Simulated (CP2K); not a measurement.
# C2H7NSSi (SMILES NC(=S)C[SiH3]): a chain of runs, part 3 of 3

CP2K 2026.2. The steps go on from the part before.

### Step 4. A band of images between two shapes at PM6 (band type D-NEB, end cart set, images 5, spring 0.05 Eh/bohr^2) (run 3)

The input, start.xyz:

```xyz
12

N      7.604686     9.739794     9.158405
C      8.045670     8.476475     8.884733
S      9.672714     8.157358     9.056332
C      7.080677     7.451718     8.451479
Si     7.286797     7.040507     6.610811
H      6.646062    10.026237     9.054398
H      8.262439    10.461030     9.435825
H      7.267065     6.489465     9.005242
H      6.018612     7.696917     8.674999
H      8.643579     6.535732     6.300444
H      6.286268     6.002179     6.268631
H      6.997010     8.258338     5.819301
```

The input, image2.xyz:

```xyz
12

N      7.624128     9.706739     9.213569
C      8.076225     8.417246     8.864622
S      9.685171     8.160788     9.038628
C      7.072736     7.448223     8.439497
Si     7.288533     7.032408     6.605408
H      6.861989    10.167405     8.728017
H      7.999087    10.446984     9.791011
H      7.257163     6.493325     9.003583
H      6.014318     7.706100     8.658913
H      8.645326     6.527415     6.298635
H      6.289415     5.988670     6.279509
H      6.997489     8.240447     5.799204
```

The input, image3.xyz:

```xyz
12

N      7.600158     9.702820     9.247932
C      8.077813     8.409245     8.862901
S      9.684318     8.163373     9.035069
C      7.072443     7.452599     8.438841
Si     7.288456     7.029219     6.604356
H      7.595779    10.356651     8.478819
H      7.291433    10.268289    10.023689
H      7.255001     6.496607     9.002541
H      6.015054     7.715125     8.655384
H      8.645680     6.524456     6.297989
H      6.290037     5.985405     6.282696
H      6.995410     8.231960     5.790378
```

The input, image4.xyz:

```xyz
12

N      7.593007     9.676292     9.210594
C      8.075685     8.416071     8.860847
S      9.687070     8.162197     9.029589
C      7.071623     7.453954     8.435474
Si     7.288968     7.030299     6.604381
H      8.200042    10.529375     9.055751
H      6.695776    10.113616     9.495777
H      7.252743     6.498659     9.001735
H      6.012930     7.714455     8.649448
H      8.645539     6.523817     6.298107
H      6.291289     5.982873     6.285977
H      6.996910     8.234144     5.792918
```

The input, end.xyz:

```xyz
12

N      7.607034     9.740063     9.192935
C      8.048662     8.488043     8.873649
S      9.680411     8.175444     9.011412
C      7.077096     7.473654     8.432850
Si     7.290893     7.025020     6.602365
H      8.264083    10.455840     9.484474
H      6.644953    10.022549     9.116924
H      7.245426     6.514904     8.998685
H      6.013788     7.734087     8.634972
H      8.646712     6.517125     6.298042
H      6.295056     5.970625     6.297977
H      6.997466     8.218397     5.776311
```

The input, calc.inp:

```
&FORCE_EVAL
    METHOD QUICKSTEP
    &DFT
        CHARGE 0
        MULTIPLICITY 1
        &QS
            METHOD PM6
            EPS_DEFAULT 1.0E-10
            &SE
                &COULOMB
                    CUTOFF [angstrom] 50
                    RC_RANGE [angstrom] 0
                &END COULOMB
                &EXCHANGE
                    CUTOFF [angstrom] 50
                    RC_RANGE [angstrom] 0
                &END EXCHANGE
            &END SE
        &END QS
        &POISSON
            PERIODIC NONE
            POISSON_SOLVER ANALYTIC
        &END POISSON
        &SCF
            SCF_GUESS ATOMIC
            EPS_SCF 1.0E-07
            MAX_SCF 80
            ADDED_MOS 2
            &DIAGONALIZATION
                ALGORITHM STANDARD
            &END DIAGONALIZATION
            &MIXING
                METHOD DIRECT_P_MIXING
                ALPHA 0.4
            &END MIXING
        &END SCF
        &PRINT
            &MULLIKEN OFF
            &END MULLIKEN
            &HIRSHFELD OFF
            &END HIRSHFELD
        &END PRINT
    &END DFT
    &SUBSYS
        &CELL
            ABC [angstrom] 15.7 16.5 15.8
            PERIODIC NONE
        &END CELL
        &TOPOLOGY
            COORD_FILE_NAME start.xyz
            COORD_FILE_FORMAT XYZ
        &END TOPOLOGY
    &END SUBSYS
&END FORCE_EVAL
&MOTION
    &BAND
        BAND_TYPE D-NEB
        NUMBER_OF_REPLICA 5
        K_SPRING 0.05
        ROTATE_FRAMES T
        ALIGN_FRAMES T
        &CONVERGENCE_CONTROL
            MAX_FORCE 0.001
            RMS_FORCE 0.0007
            MAX_DR 0.005
            RMS_DR 0.003
        &END CONVERGENCE_CONTROL
        &OPTIMIZE_BAND
            OPT_TYPE DIIS
            &DIIS
                MAX_STEPS 100
                N_DIIS 3
                NO_LS T
                STEPSIZE 0.5
                MAX_STEPSIZE 1.0
                MAX_SD_STEPS 5
            &END DIIS
        &END OPTIMIZE_BAND
        &REPLICA
            COORD_FILE_NAME start.xyz
        &END REPLICA
        &REPLICA
            COORD_FILE_NAME image2.xyz
        &END REPLICA
        &REPLICA
            COORD_FILE_NAME image3.xyz
        &END REPLICA
        &REPLICA
            COORD_FILE_NAME image4.xyz
        &END REPLICA
        &REPLICA
            COORD_FILE_NAME end.xyz
        &END REPLICA
        &PROGRAM_RUN_INFO
            INITIAL_CONFIGURATION_INFO T
        &END PROGRAM_RUN_INFO
        &CONVERGENCE_INFO ON
        &END CONVERGENCE_INFO
    &END BAND
    &PRINT
        &RESTART OFF
        &END RESTART
        &RESTART_HISTORY OFF
        &END RESTART_HISTORY
    &END PRINT
&END MOTION
&GLOBAL
    PROJECT_NAME calc
    RUN_TYPE BAND
    PRINT_LEVEL LOW
&END GLOBAL
```

Launch:

```bash
OMP_NUM_THREADS=1 cp2k.psmp calc.inp > calc.out
```

Log:

```text
CP2K| version string:                                       CP2K version 2026.2
 CP2K| Input file name                                                  calc.inp

 GLOBAL| Basis set file name                                           BASIS_SET
 GLOBAL| Potential file name                                           POTENTIAL
 GLOBAL| Coordinate file name                                          start.xyz
 GLOBAL| Method name                                                        CP2K
 GLOBAL| Project name                                                       calc
 GLOBAL| Run type                                                           BAND
 GLOBAL| FFT library                                                       FFTW3
 GLOBAL| Diagonalization library                                       ScaLAPACK
 GLOBAL| Global print level                                                  LOW
 GLOBAL| Total number of message passing processes                             1
 GLOBAL| Number of threads for this process                                    1
 GLOBAL| CPU model name                          Intel(R) Xeon(R) Platinum 8488C

 GENERATE|  Preliminary Number of Bonds generated:                             0
 GENERATE|  Achieved consistency in connectivity generation.

                                   2008 - 2015

 SEMIEMPIRICAL|                             Coulomb Integral cutoff/taper values
 SEMIEMPIRICAL| Cutoff [a.u.]                                             94.486
 SEMIEMPIRICAL| Taper  [a.u.]                                             94.486
 SEMIEMPIRICAL| Range  [a.u.]                                              0.000

 SEMIEMPIRICAL|                            Exchange Integral cutoff/taper values
 SEMIEMPIRICAL| Cutoff [a.u.]                                             94.486
 SEMIEMPIRICAL| Taper  [a.u.]                                             94.486
 SEMIEMPIRICAL| Range  [a.u.]                                              0.000

 TOTAL NUMBERS AND MAXIMUM NUMBERS

  Total number of            - Atomic kinds:                                   5
                             - Atoms:                                         12
                             - Shell sets:                                    19
                             - Shells:                                        19
                             - Primitive Cartesian functions:                114
                             - Cartesian basis functions:                     39
                             - Spherical basis functions:                     37

  Maximum angular momentum of the orbital basis functions:                     2

 SCF PARAMETERS         Density guess:                                    ATOMIC
                        --------------------------------------------------------
                        max_scf:                                              80
                        max_scf_history:                                       0
                        max_diis:                                              4
                        --------------------------------------------------------
                        eps_scf:                                        1.00E-07
                        eps_scf_history:                                0.00E+00
                        eps_diis:                                       1.00E-01
                        eps_eigval:                                     1.00E-05
                        --------------------------------------------------------
                        level_shift [a.u.]:                             0.000000
                        added MOs                                         2    0
                        --------------------------------------------------------
                        Mixing method:                           DIRECT_P_MIXING
                        --------------------------------------------------------
                        No outer SCF
 NEB| Replica_env Setup. START
  (   0 :    0,   0)
 NEB| Replica_env Setup. END

 *******************************************************************************
 *******************************************************************************
 **                                                                           **
 **  ########     ###    ##    ## ########    Nudged Elastic Band Method      **
 **  ##     ##   ## ##   ###   ## ##     ##   String Method                   **
 **  ##     ##  ##   ##  ####  ## ##     ##                                   **
 **  ########  ##     ## ## ## ## ##     ##   Number of Images :            5 **
 **  ##     ## ######### ##  #### ##     ##   Number of Replicas:           1 **
 **  ##     ## ##     ## ##   ### ##     ##   Number of Procs/Rep:          1 **
 **  ########  ##     ## ##    ## ########                                    **
 **                                           T. Laino  2009 - 2015           **
 *******************************************************************************
 *******************************************************************************

 NEB| Building initial set of coordinates. START

 NEB|***************************************************************************
 NEB| Geometry for Replica Nr. 1 in Angstrom
 NEB|          N         7.604686000    9.739794000    9.158405000
 NEB|          C         8.045670000    8.476475000    8.884733000
 NEB|          S         9.672714000    8.157358000    9.056332000
[... 8 lines of this table left out ...]
 NEB|          H         6.997010000    8.258338000    5.819301000
 NEB|***************************************************************************

[... 84 lines left out ...]
 BAND TOTAL ENERGY [au]        =                             -140.90746561951511
[... 50 lines left out ...]
 BAND TOTAL ENERGY [au]        =                             -140.91461794739183
[... 50 lines left out ...]
 BAND TOTAL ENERGY [au]        =                             -140.92493842817075
[... 50 lines left out ...]
 BAND TOTAL ENERGY [au]        =                             -140.93665017471540
[... 50 lines left out ...]
 BAND TOTAL ENERGY [au]        =                             -140.93960119963509
[... 50 lines left out ...]
 BAND TOTAL ENERGY [au]        =                             -140.93985038708482
[... 50 lines left out ...]
 BAND TOTAL ENERGY [au]        =                             -140.93954251097546
[... 50 lines left out ...]
 BAND TOTAL ENERGY [au]        =                             -140.93909401530908
[... 50 lines left out ...]
 BAND TOTAL ENERGY [au]        =                             -140.93741058405507
[... 50 lines left out ...]
 BAND TOTAL ENERGY [au]        =                             -140.93691292797732
[... 50 lines left out ...]
 BAND TOTAL ENERGY [au]        =                             -140.93674455141991
[... 50 lines left out ...]
 BAND TOTAL ENERGY [au]        =                             -140.93638316382030
[... 50 lines left out ...]
 BAND TOTAL ENERGY [au]        =                             -140.93611704342567
[... 50 lines left out ...]
 BAND TOTAL ENERGY [au]        =                             -140.93570764861565
[... 50 lines left out ...]
 BAND TOTAL ENERGY [au]        =                             -140.93540535805747
[... 50 lines left out ...]
 BAND TOTAL ENERGY [au]        =                             -140.93487642077463
[... 50 lines left out ...]
 BAND TOTAL ENERGY [au]        =                             -140.93458063035703
[... 50 lines left out ...]
 BAND TOTAL ENERGY [au]        =                             -140.93406685575786
[... 50 lines left out ...]
 BAND TOTAL ENERGY [au]        =                             -140.93413546479425
[... 50 lines left out ...]
 BAND TOTAL ENERGY [au]        =                             -140.93391722361403
[... 50 lines left out ...]
 BAND TOTAL ENERGY [au]        =                             -140.93375960115466
[... 50 lines left out ...]
 BAND TOTAL ENERGY [au]        =                             -140.93364292893014
[... 50 lines left out ...]
 BAND TOTAL ENERGY [au]        =                             -140.93342794260340
[... 50 lines left out ...]
 BAND TOTAL ENERGY [au]        =                             -140.93311498755031
[... 50 lines left out ...]
 BAND TOTAL ENERGY [au]        =                             -140.93275151914585
[... 50 lines left out ...]
 BAND TOTAL ENERGY [au]        =                             -140.93257229426956
[... 50 lines left out ...]
 BAND TOTAL ENERGY [au]        =                             -140.93255870791532
[... 50 lines left out ...]
 BAND TOTAL ENERGY [au]        =                             -140.93252754440996
[... 50 lines left out ...]
 BAND TOTAL ENERGY [au]        =                             -140.93241949543068
[... 50 lines left out ...]
 BAND TOTAL ENERGY [au]        =                             -140.93233807761695
[... 50 lines left out ...]
 BAND TOTAL ENERGY [au]        =                             -140.93193608310924
[... 50 lines left out ...]
 BAND TOTAL ENERGY [au]        =                             -140.93203255857398
[... 8 lines left out ...]
 *******************************************************************************
 BAND TYPE                     =                                           D-NEB
 BAND TYPE OPTIMIZATION        =                                              SD
 STEP NUMBER                   =                                              96
 NUMBER OF NEB REPLICA         =                                               5
 DISTANCES REP =        2.072389        1.446680        1.444728        2.044000
 ENERGIES [au] =      -28.198386      -28.183411      -28.176045      -28.183513
                      -28.198375
 BAND TOTAL ENERGY [au]        =                             -140.93203161040489
 *******************************************************************************
 *******************************************************************************
 RMS DISPLACEMENT              =      0.0010438211     [    0.0030000000 ] (YES)
 MAX DISPLACEMENT              =      0.0083044493     [    0.0050000000 ] ( NO)
 RMS FORCE                     =      0.0040891818     [    0.0007000000 ] ( NO)
 MAX FORCE                     =      0.0307961465     [    0.0010000000 ] ( NO)
 *******************************************************************************

 *******************************************************************************
 BAND TYPE                     =                                           D-NEB
 BAND TYPE OPTIMIZATION        =                                              SD
 STEP NUMBER                   =                                              97
 NUMBER OF NEB REPLICA         =                                               5
 DISTANCES REP =        2.065291        1.446724        1.444583        2.046245
 ENERGIES [au] =      -28.198386      -28.183216      -28.176045      -28.183512
                      -28.198375
 BAND TOTAL ENERGY [au]        =                             -140.93196397824337
 *******************************************************************************
 *******************************************************************************
 RMS DISPLACEMENT              =      0.0020445909     [    0.0030000000 ] (YES)
 MAX DISPLACEMENT              =      0.0153980732     [    0.0050000000 ] ( NO)
 RMS FORCE                     =      0.0055094609     [    0.0007000000 ] ( NO)
 MAX FORCE                     =      0.0346712836     [    0.0010000000 ] ( NO)
 *******************************************************************************

 *******************************************************************************
 BAND TYPE                     =                                           D-NEB
 BAND TYPE OPTIMIZATION        =                                            DIIS
 STEP NUMBER                   =                                              98
 NUMBER OF NEB REPLICA         =                                               5
 DISTANCES REP =        2.061939        1.445865        1.443632        2.045191
 ENERGIES [au] =      -28.198386      -28.183249      -28.176041      -28.183508
                      -28.198375
 BAND TOTAL ENERGY [au]        =                             -140.93203856461608
 *******************************************************************************
 *******************************************************************************
 RMS DISPLACEMENT              =      0.0011404945     [    0.0030000000 ] (YES)
 MAX DISPLACEMENT              =      0.0071771830     [    0.0050000000 ] ( NO)
 RMS FORCE                     =      0.0025262282     [    0.0007000000 ] ( NO)
 MAX FORCE                     =      0.0219978488     [    0.0010000000 ] ( NO)
 *******************************************************************************

 *******************************************************************************
 BAND TYPE                     =                                           D-NEB
 BAND TYPE OPTIMIZATION        =                                            DIIS
 STEP NUMBER                   =                                              99
 NUMBER OF NEB REPLICA         =                                               5
 DISTANCES REP =        2.063219        1.446239        1.443918        2.046591
 ENERGIES [au] =      -28.198386      -28.183288      -28.176049      -28.183520
                      -28.198375
 BAND TOTAL ENERGY [au]        =                             -140.93207317292251
 *******************************************************************************
 *******************************************************************************
 RMS DISPLACEMENT              =      0.0004995280     [    0.0030000000 ] (YES)
 MAX DISPLACEMENT              =      0.0037064028     [    0.0050000000 ] (YES)
 RMS FORCE                     =      0.0017983165     [    0.0007000000 ] ( NO)
 MAX FORCE                     =      0.0088413400     [    0.0010000000 ] ( NO)
 *******************************************************************************

 *******************************************************************************
 BAND TYPE                     =                                           D-NEB
 BAND TYPE OPTIMIZATION        =                                              SD
 STEP NUMBER                   =                                             100
 NUMBER OF NEB REPLICA         =                                               5
 DISTANCES REP =        2.067733        1.446771        1.444204        2.049588
 ENERGIES [au] =      -28.198386      -28.183364      -28.176058      -28.183528
                      -28.198375
 BAND TOTAL ENERGY [au]        =                             -140.93207039031114
 *******************************************************************************
 *******************************************************************************
 RMS DISPLACEMENT              =      0.0008991582     [    0.0030000000 ] (YES)
 MAX DISPLACEMENT              =      0.0044206700     [    0.0050000000 ] (YES)
 RMS FORCE                     =      0.0038826575     [    0.0007000000 ] ( NO)
 MAX FORCE                     =      0.0244784648     [    0.0010000000 ] ( NO)
 *******************************************************************************

 dump_neb_final: Band task not yet converged, writing XYZ trajectory anyway:
  calc-FINAL-1.xyz

 dump_neb_final: Done!

 MEMORY| Estimated peak process memory [MiB]                                 196

 -------------------------------------------------------------------------------
 -                                                                             -
 -                                T I M I N G                                  -
 -                                                                             -
 -------------------------------------------------------------------------------
 SUBROUTINE                       CALLS  ASD         SELF TIME        TOTAL TIME
                                MAXIMUM       AVERAGE  MAXIMUM  AVERAGE  MAXIMUM
 CP2K                                 1  1.0    0.003    0.003   37.012   37.012
 neb                                  1  2.0   36.984   36.984   37.002   37.002
 -------------------------------------------------------------------------------

 -------------------------------------------------------------------------------
```

Wall time 38 s (1 thread of Intel Xeon Platinum 8488C (Sapphire Rapids), shared host); peak memory 0.19 GiB.

No converged result was reached.

### Step 5. Results

This closing draws on all 3 parts.

```
                           quantity                      value
run 1, PM6: total energy at the end               -28.19839 Eh
          run 1, PM6: dipole moment                     5.01 D
      run 1, PM6: heat of formation               1.2 kcal/mol
run 2, PM6: total energy at the end               -28.19837 Eh
          run 2, PM6: dipole moment                     5.02 D
                         run 3, PM6  no result (not converged)
```

The optimisation (run 1, PM6) took 53 steps and changed the energy by -0.118 eV. The optimisation (run 2, PM6) took 71 steps and changed the energy by -0.763 eV. 1 of the 3 runs did not end normally.
